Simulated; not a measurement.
Run this with the DFT code, driven from Python and show what comes out.

Script `run_tae.py`:
```python
"""Atomisation energy of CH7AlGeSi at the given geometry."""

from collections import Counter
from dataclasses import dataclass

import dft as az


@dataclass(frozen=True)
class Options:
    basis_set: str = "def2-SVPD"
    xc: str = "PBE0"


settings = Options()


def energy_of(molecule, charge=0, unpaired=0):
    calc = molecule.calculation().basis(gaussian=settings.basis_set).functional(settings.xc)
    if charge:
        calc = calc.charge(charge)
    if unpaired:
        calc = calc.spin("collinear", total=unpaired)
    return calc.run().report["free_energy_ev"]

geometry_ang = [
    ("Ge", [-1.1946, 2.0768, -0.7285]),
    ("Al", [-0.1061, 0.1021, 0.0234]),
    ("C", [0.3156, -1.3002, 1.2997]),
    ("Si", [1.447, -1.7571, -0.1811]),
    ("H", [-2.102, 1.7792, -2.0025]),
    ("H", [-2.1561, 2.674, 0.3905]),
    ("H", [-0.1653, 3.2007, -1.1086]),
    ("H", [0.9895, -0.9501, 2.176]),
    ("H", [-0.4664, -2.0, 1.5763]),
    ("H", [2.7352, -1.219, -0.2653]),
    ("H", [0.7685, -2.6635, -1.1594]),
]
ch7algesi = az.Crystal.molecule()
for symbol, xyz in geometry_ang:
    ch7algesi = ch7algesi.atom(symbol, xyz)

# Hund ground states
unpaired = {"Ge": 2, "Al": 1, "C": 2, "Si": 2, "H": 1}
counts = Counter(site.symbol for site in ch7algesi.cartesian_sites)
atom_energy = {s: energy_of(az.Crystal.molecule().atom(s, (0, 0, 0)), 0, unpaired[s]) for s in counts}
whole = energy_of(ch7algesi, 0, 0)
for s, e in atom_energy.items():
    print(f"{s:2s} x{counts[s]}  {e:14.5f} eV")
print(f"CH7AlGeSi: {whole:.5f} eV")
split = sum(counts[s] * e for s, e in atom_energy.items()) - whole
print(f"atomisation energy (no zero-point term): {96.485332 * split:.1f} kJ/mol, {split / sum(counts.values()):.3f} eV an atom")
```

```console
$ python run_tae.py
Ge x1    -56501.59854 eV
Al x1     -6589.65067 eV
C  x1     -1027.54175 eV
Si x1     -7868.24738 eV
H  x7       -13.61361 eV
CH7AlGeSi: -72114.44674 eV
atomisation energy (no zero-point term): 3098.4 kJ/mol, 2.919 eV an atom
```

3098.4 kJ/mol from the electronic energies, without the zero-point term.

Caveats:
- Total energies depend on the basis set; only differences at equal settings carry meaning.
- The geometry is a force-field or estimated start, not a minimum of this method, and the basis set is short of its limit. All parts are taken at fixed geometry, without zero-point energy.
- It ran for 9.8 s on 1 thread of Arm Neoverse V1, with other jobs on the host, peak memory 0.44 GiB.
